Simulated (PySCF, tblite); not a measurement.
# C₆H₁₀Ge: geometry, infrared bands and NMR shifts

What infrared bands and NMR shifts should C₆H₁₀Ge (`C=C=C=C(C)[CH2][GeH3]`) show?

The runs use tblite 0.8.0 and PySCF 2.14.0, with density-fitted response routines of our own; the level of theory stands in each step. All values are computed, except where a source is named. Atoms count from 0, in the outputs and in this text.

### 1 The molecule as given

17 atoms, charge 0, multiplicity 1; geometry from: force field or distance geometry start.

Bonds of the start (Å): C0–C1 1.32, C1–C2 1.27, C2–C3 1.32, C3–C4 1.51, C3–C5 1.50, C5–Ge6 1.95, C0–H7 1.09, C0–H8 1.08, C4–H9 1.11, C4–H10 1.11, C4–H11 1.10, C5–H12 1.10, C5–H13 1.12, Ge6–H14 1.55, Ge6–H15 1.54, Ge6–H16 1.55.

### 2 Geometry optimisation with GFN2-xTB

The job: settings as JSON, then the geometry in Å.

```
{"job": {"kind": "relax", "xc": "GFN2-xTB", "basis": "xTB"}, "charge": 0, "multiplicity": 1}
C      3.713500     0.192900     0.351700
C      2.432700    -0.025300     0.145200
C      1.199500    -0.255200    -0.036100
C     -0.083800    -0.469500    -0.246000
C     -0.689300    -1.753900     0.276500
C     -0.917000     0.516900    -1.002000
Ge    -2.209900     1.366700     0.179600
H      4.131200     1.168500     0.120300
H      4.341900    -0.588000     0.754700
H     -0.164000    -2.624800    -0.168200
H     -1.764700    -1.819400    -0.008600
H     -0.607900    -1.798900     1.377400
H     -1.451300     0.005200    -1.815900
H     -0.273400     1.315800    -1.444600
H     -1.464800     2.085100     1.339800
H     -3.038300     2.402500    -0.607000
H     -3.161200     0.293400     0.773300
```

Started as:

```bash
$ OMP_NUM_THREADS=1 python probes_run.py task.json out
```

The driver reads the jobs from task.json and runs them one after another.

The log of the run:

```text
step      E/eV     max force
  0    -537.40407    1.006
  1    -537.46401    1.202
  2    -537.49004    1.468
  3    -537.52057    0.432
  4    -537.53034    0.394
  5    -537.53840    0.275
  6    -537.54364    0.227
  7    -537.54835    0.202
  8    -537.55285    0.199
  9    -537.55885    0.200
 10    -537.56345    0.180
 11    -537.56672    0.118
 12    -537.56905    0.133
 13    -537.57085    0.124
 14    -537.57200    0.080
 15    -537.57270    0.084
 16    -537.57333    0.081
 17    -537.57405    0.085
 18    -537.57469    0.068
 19    -537.57510    0.054
 20    -537.57537    0.051
 21    -537.57562    0.052
 22    -537.57581    0.040
 23    -537.57592    0.021
 24    -537.57596    0.013
 25    -537.57599    0.014
 26    -537.57602    0.015
 27    -537.57605    0.018
 28    -537.57607    0.013
 29    -537.57609    0.011
 30    -537.57611    0.011
 31    -537.57613    0.014
 32    -537.57616    0.017
 33    -537.57619    0.014
 34    -537.57623    0.014
 35    -537.57626    0.015
 36    -537.57630    0.014
 37    -537.57633    0.019
 38    -537.57637    0.022
 39    -537.57642    0.017
 40    -537.57648    0.019
 41    -537.57653    0.019
 42    -537.57659    0.023
 43    -537.57669    0.033
 44    -537.57684    0.035
 45    -537.57705    0.033
 46    -537.57724    0.037
 47    -537.57739    0.032
 48    -537.57754    0.028
 49    -537.57768    0.027
 50    -537.57784    0.034
 51    -537.57800    0.031
 52    -537.57814    0.032
 53    -537.57830    0.035
 54    -537.57845    0.045
 55    -537.57871    0.037
 56    -537.57917    0.038
 57    -537.57950    0.078
 58    -537.57956    0.090
 59    -537.58012    0.069
 60    -537.58058    0.067
 61    -537.58145    0.040
 62    -537.58170    0.036
 63    -537.58201    0.034
 64    -537.58224    0.035
 65    -537.58264    0.051
 66    -537.58315    0.068
 67    -537.58373    0.068
 68    -537.58422    0.055
 69    -537.58464    0.081
 70    -537.58514    0.064
 71    -537.58598    0.050
 72    -537.58689    0.071
 73    -537.58783    0.087
 74    -537.58856    0.081
 75    -537.58915    0.120
 76    -537.58978    0.079
 77    -537.59068    0.068
 78    -537.59209    0.091
 79    -537.59272    0.049
 80    -537.59359    0.061
 81    -537.59434    0.051
 82    -537.59499    0.051
 83    -537.59589    0.065
 84    -537.59706    0.084
 85    -537.59904    0.101
 86    -537.60037    0.103
 87    -537.60170    0.087
 88    -537.60289    0.121
 89    -537.60459    0.101
 90    -537.60580    0.154
 91    -537.60733    0.054
 92    -537.60774    0.035
 93    -537.60799    0.054
 94    -537.60824    0.034
 95    -537.60862    0.031
 96    -537.60883    0.033
 97    -537.60893    0.029
 98    -537.60901    0.030
 99    -537.60911    0.044
100    -537.60927    0.059
101    -537.60953    0.070
102    -537.60988    0.071
103    -537.61029    0.058
104    -537.61067    0.058
105    -537.61093    0.050
106    -537.61104    0.082
107    -537.61134    0.055
108    -537.61153    0.064
109    -537.61177    0.041
110    -537.61190    0.032
111    -537.61209    0.038
112    -537.61226    0.047
113    -537.61258    0.043
114    -537.61274    0.032
115    -537.61289    0.027
116    -537.61301    0.031
117    -537.61313    0.029
118    -537.61324    0.028
119    -537.61335    0.022
120    -537.61344    0.027
121    -537.61354    0.025
122    -537.61366    0.035
123    -537.61376    0.028
124    -537.61383    0.019
125    -537.61387    0.015
126    -537.61390    0.013
127    -537.61393    0.010
128    -537.61394    0.005
```

Along the way: (not every step is listed)

```csv
step,energy from step 0 (eV),largest force (eV/Å)
0,0.0000,1.0065
1,-0.0599,1.2017
2,-0.0860,1.4681
3,-0.1165,0.4318
4,-0.1263,0.3942
5,-0.1343,0.2754
6,-0.1396,0.2273
7,-0.1443,0.2021
8,-0.1488,0.1990
19,-0.1710,0.0536
30,-0.1720,0.0114
41,-0.1725,0.0191
52,-0.1741,0.0324
63,-0.1779,0.0345
74,-0.1845,0.0814
85,-0.1950,0.1007
96,-0.2048,0.0335
107,-0.2073,0.0546
118,-0.2092,0.0283
123,-0.2097,0.0280
124,-0.2098,0.0194
125,-0.2098,0.0150
126,-0.2098,0.0132
127,-0.2099,0.0105
128,-0.2099,0.0054
```

Distances of close pairs at the start and the end, largest changes first:

```csv
bond,before (Å),after (Å),change (Å)
Ge6–H14,1.555,1.494,-0.061
Ge6–H16,1.552,1.498,-0.054
Ge6–H15,1.542,1.497,-0.045
C5–Ge6,1.947,1.987,+0.040
C5–H13,1.117,1.092,-0.026
C4–H10,1.114,1.091,-0.024
C4–H9,1.110,1.087,-0.023
C3–C4,1.513,1.498,-0.015
```

The final coordinates are the input of the step that follows.

### 3 Harmonic vibrations with GFN2-xTB

The job: settings as JSON, then the geometry in Å.

```
{"job": {"kind": "ir", "xc": "GFN2-xTB", "basis": "xTB"}, "charge": 0, "multiplicity": 1}
C      3.700367     0.215631     0.300974
C      2.428646    -0.027937     0.110881
C      1.208796    -0.272033    -0.067805
C     -0.066422    -0.520449    -0.284242
C     -0.703905    -1.804382     0.149510
C     -0.954772     0.475998    -0.953251
Ge    -2.137972     1.422871     0.331302
H      4.150908     1.138972    -0.025726
H      4.343683    -0.497787     0.790402
H      0.009672    -2.440782     0.666894
H     -1.094635    -2.341686    -0.715768
H     -1.542144    -1.592362     0.816730
H     -1.586088    -0.024677    -1.691613
H     -0.357228     1.227515    -1.472724
H     -1.346410     2.099653     1.402092
H     -2.958118     2.458313    -0.374113
H     -3.101375     0.495173     1.006548
```

The log of the run:

```text
mode    cm-1     km/mol
  1      17.8      0.21
  2      76.8      0.20
  3     105.2      0.74
  4     117.7      0.38
  5     148.5      0.25
  6     164.2      0.78
  7     249.6      0.80
  8     324.5      1.00
  9     396.2      9.32
 10     443.1     29.51
 11     448.0     28.93
 12     461.4      0.70
 13     503.7      3.79
 14     514.4     12.37
 15     632.3     40.80
 16     733.7     26.36
 17     772.6    483.50
 18     786.1    145.19
 19     806.6     35.62
 20     859.2     90.49
 21     867.9    118.88
 22     972.1      1.71
 23     983.8      2.35
 24    1011.4      7.38
 25    1057.4     37.12
 26    1173.0     21.63
 27    1203.8     88.72
 28    1223.0     12.78
 29    1391.2      6.02
 30    1397.5      6.11
 31    1432.4      1.23
 32    1468.1      3.42
 33    1476.4      3.45
 34    1721.9      0.24
 35    1969.9    156.89
 36    2052.7    492.41
 37    2078.3    434.72
 38    2187.6    112.38
 39    2934.6     37.19
 40    2962.8     25.74
 41    2968.5     35.76
 42    2992.0     43.40
 43    3046.6     23.84
 44    3075.2     24.76
 45    3085.0     27.08
```

Which atoms move in the most intense modes:

```csv
cm⁻¹,km/mol,atoms
773,483.5,"H16 32 %, H15 30 %, H14 30 %"
786,145.2,"C5 26 %, H13 22 %, H12 21 %"
859,90.5,"H14 48 %, H15 27 %, H16 20 %"
868,118.9,"H16 49 %, H15 32 %, H14 14 %"
1970,156.9,"H16 42 %, H15 38 %, H14 20 %"
2053,492.4,"H16 51 %, H15 46 %"
2078,434.7,"H14 78 %, H15 14 %"
2188,112.4,"C1 48 %, C2 44 %"
```

### 4 Shielding tensors: PBE0/pcSseg-1

The job, as its differences from that of step 3:

```diff
@@ -1,2 +1,2 @@
-{"job": {"kind": "ir", "xc": "GFN2-xTB", "basis": "xTB"}, "charge": 0, "multiplicity": 1}
+{"job": {"kind": "nmr", "xc": "PBE0", "basis": "pcSseg-1"}, "charge": 0, "multiplicity": 1}
 C      3.700367     0.215631     0.300974
```

Level: GIAO PBE0/pcSseg-1 NMR shielding, non-relativistic, gas phase.

The log of the run:

```text
coarse grid: 63216 points
cycle   1  E = -2310.6800425425  dE =  1.480e-01  |g| = 9.024e-01  |ddm| = 4.153e+00
cycle   2  E = -2310.6594458861  dE =  2.060e-02  |g| = 9.093e-01  |ddm| = 1.170e+00
cycle   3  E = -2310.7530533908  dE = -9.361e-02  |g| = 1.205e-01  |ddm| = 7.120e-01
cycle   4  E = -2310.7541327269  dE = -1.079e-03  |g| = 9.123e-02  |ddm| = 1.871e-01
cycle   5  E = -2310.7563977253  dE = -2.265e-03  |g| = 1.567e-02  |ddm| = 9.401e-02
cycle   6  E = -2310.7564565261  dE = -5.880e-05  |g| = 4.760e-03  |ddm| = 1.610e-02
cycle   7  E = -2310.7564619018  dE = -5.376e-06  |g| = 1.727e-03  |ddm| = 5.718e-03
final grid: 134008 points
cycle   8  E = -2310.7564391564  dE =  1.042e-06  |g| = 2.662e-03  |ddm| = 5.759e-03
cycle   9  E = -2310.7564355256  dE =  3.631e-06  |g| = 4.548e-03  |ddm| = 7.142e-03
cycle  10  E = -2310.7564409825  dE = -5.457e-06  |g| = 4.402e-04  |ddm| = 4.386e-03
cycle  11  E = -2310.7564410291  dE = -4.657e-08  |g| = 1.097e-04  |ddm| = 4.276e-04
cycle  12  E = -2310.7564410325  dE = -3.449e-09  |g| = 1.546e-05  |ddm| = 1.226e-04
cycle  13  E = -2310.7564410326  dE = -5.593e-11  |g| = 2.870e-06  |ddm| = 1.621e-05
converged SCF energy = -2310.7564410326

GIAO shielding tensors (ppm)
atom      isotropic    diamagn.    paramagn.     s11        s22        s33       span
  0 C       94.870     266.770    -171.901     26.986     85.644    171.978    144.992
  1 C        6.594     259.612    -253.018    -32.452     22.311     29.924     62.375
  2 C       18.352     248.961    -230.609     -3.232      5.145     53.142     56.374
  3 C       57.064     265.172    -208.108    -12.217     22.970    160.438    172.655
  4 C      160.266     246.741     -86.476    144.363    152.107    184.328     39.965
  5 C      160.675     249.018     -88.344    139.570    153.324    189.130     49.560
  6 Ge    1560.438    2755.244   -1194.806   1468.941   1525.500   1686.873    217.931
  7 H       26.567      31.725      -5.157     24.442     25.534     29.726      5.284
  8 H       26.555      30.180      -3.624     24.440     25.454     29.772      5.332
  9 H       29.580      30.247      -0.666     25.356     28.114     35.271      9.915
 10 H       29.736      29.053       0.683     26.131     27.632     35.444      9.313
 11 H       29.381      30.362      -0.981     24.257     30.646     33.239      8.982
 12 H       29.628      30.754      -1.127     25.354     28.263     35.266      9.912
 13 H       29.252      31.481      -2.229     24.283     28.474     34.998     10.715
 14 H       28.229      29.341      -1.112     21.698     23.517     39.472     17.774
 15 H       28.035      28.559      -0.524     21.560     22.382     40.163     18.603
 16 H       27.878      29.245      -1.367     20.954     23.875     38.805     17.852
```

Wall time 56 s (1 thread of Intel Xeon, shared host); peak memory 0.92 GiB.

Shifts follow as δ = σ(reference) − σ, with reference shieldings (ppm) from runs at the same level and on the same kind of geometry: ¹H TMS 31.72, ¹³C TMS 186.9, ⁷³Ge GeMe4 1331. The references are single molecules in the gas phase. Atoms listed in one row are averaged.

```csv
atoms,environment,σ (ppm),δ (ppm)
C1,inner carbon of a cumulene,6.6,180.3
C2,inner carbon of a cumulene,18.4,168.6
C3,terminal carbon of a cumulated C=C=C unit,57.1,129.9
C0,terminal carbon of a cumulated C=C=C unit,94.9,92.1
C4,allylic methyl carbon,160.3,26.7
C5,allylic sp3 CH2 bonded to Ge,160.7,26.3
"H7, H8",hydrogen on a terminal carbon of a cumulated C=C=C unit,26.56,5.16
"H14, H15, H16",hydrogen on a germanium bonded to C,28.05,3.67
"H12, H13",hydrogen on an allylic sp3 CH2 bonded to Ge,29.44,2.28
"H9, H10, H11",hydrogen on an allylic methyl carbon,29.57,2.15
Ge6,"germanium bonded to C, 3 H",1560,-229
```

Charges from the same density, by scheme (e):

```csv
atoms,Mulliken,IAO,Hirshfeld,ESP fit
C0,-0.20,-0.36,-0.11,-0.61
C1,-0.21,-0.02,-0.04,0.20
C2,0.27,-0.08,-0.06,-0.30
C3,-0.51,0.03,0.02,0.29
C4,-0.14,-0.42,-0.11,-0.52
C5,-0.37,-0.49,-0.14,-0.43
Ge6,0.23,0.48,0.31,0.42
```

Mayer bond orders: C0–C1 2.05, C1–C2 1.71, C2–C3 1.59, C3–C4 1.09, C3–C5 1.09, C5–Ge6 0.91.

The fields below are evaluated on a grid from the run's orbitals.

Frontier orbitals at PBE0/pcSseg-1, with the share of their density that lies nearest to each atom:

```csv
orbital,energy (eV),lies on
HOMO,-6.35,"C0, C3 about 24 % each; C2 18 %; C1 9 %"
LUMO,-1.24,"C3 26 %; C0 21 %; C1, C2 about 14 % each"
```

ELF in a plane through or near 7 of the atoms.

Ten even steps from '0' (0.00) to '9' (1.00):
```
0000000000000000000000000000
0000000000000000000000000000
0000000000000000000000000000
0000000000000000001575000000
0000034100000000016999600000
0000499700000000028999900000
0000799900220001223899700000
0000599823541002412288300000
0000162375875015821131000000
0002685655825667763321000000
0003886664875427432221000000
0000451157757235000010000000
0000000023411785410000000000
0000000001001522620000000000
0000000000017768720000000000
0000000000037657710000000000
0000000000002112200000000000
0000000000000000000000000000
0000000000000000000000000000
0000000000000000000000000000
```
The map spans 14.0 Å across and 10.1 Å up, centred on the molecule. Atoms in the plane (x, y in Å): C0 (-3.7, 0.6), C1 (-2.4, 0.2), C2 (-1.2, -0.1), C3 (0.0, -0.5), C4 (0.5, -1.9), H7 (-4.0, 1.6), H15 (3.2, 2.1).

On the surface of density 0.002 e/bohr³ the electrostatic potential runs from -0.76 V near C1 to 0.94 V near H12.

### 5 Outcome

| quantity | value |
| --- | --- |
| strongest single infrared mode (GFN2-xTB) | 2053 cm⁻¹, 492 km/mol |
| zero-point energy (GFN2-xTB) | 79.0 kcal/mol |
| ¹³C shifts against TMS (PBE0/pcSseg-1) | 180.3, 168.6, 129.9, 92.1, 26.7, 26.3 ppm |
| ¹H shifts against TMS (PBE0/pcSseg-1, means over atoms taken as alike) | 5.16, 3.67, 2.28, 2.15 ppm |
| ⁷³Ge shifts against GeMe4 (PBE0/pcSseg-1) | -229 ppm |
| surface potential, least and greatest | -0.76 V and 0.94 V |

In words: The optimisation took 128 steps and gained 0.210 eV; among the close pairs (by a distance rule), Ge6–H14 changed most, from 1.555 to 1.494 Å. No mode is imaginary among the 45: a minimum at this level. The strongest single mode, at 2053 cm⁻¹, moves mainly H16 and H15. Unscaled tight-binding wavenumbers are off by several per cent, some by more. Its intensities can rank the bands wrongly. The most deshielded hydrogen is H7, H8 (mean) (hydrogen on a terminal carbon of a cumulated C=C=C unit), at 5.16 ppm: a vinylic proton, deshielded by the sp2 carbon and the C=C anisotropy. At PBE0/pcSseg-1: The largest span, 218 ppm, is at Ge6, where the paramagnetic term is -1195 ppm. By nearest atom (PBE0/pcSseg-1), the HOMO sits on C0, C3 about 24 % each; C2 18 % and the LUMO on C3 26 %; C0 21 %. Spin-orbit coupling is left out, which matters for shieldings and couplings at and beside the heavy atoms.
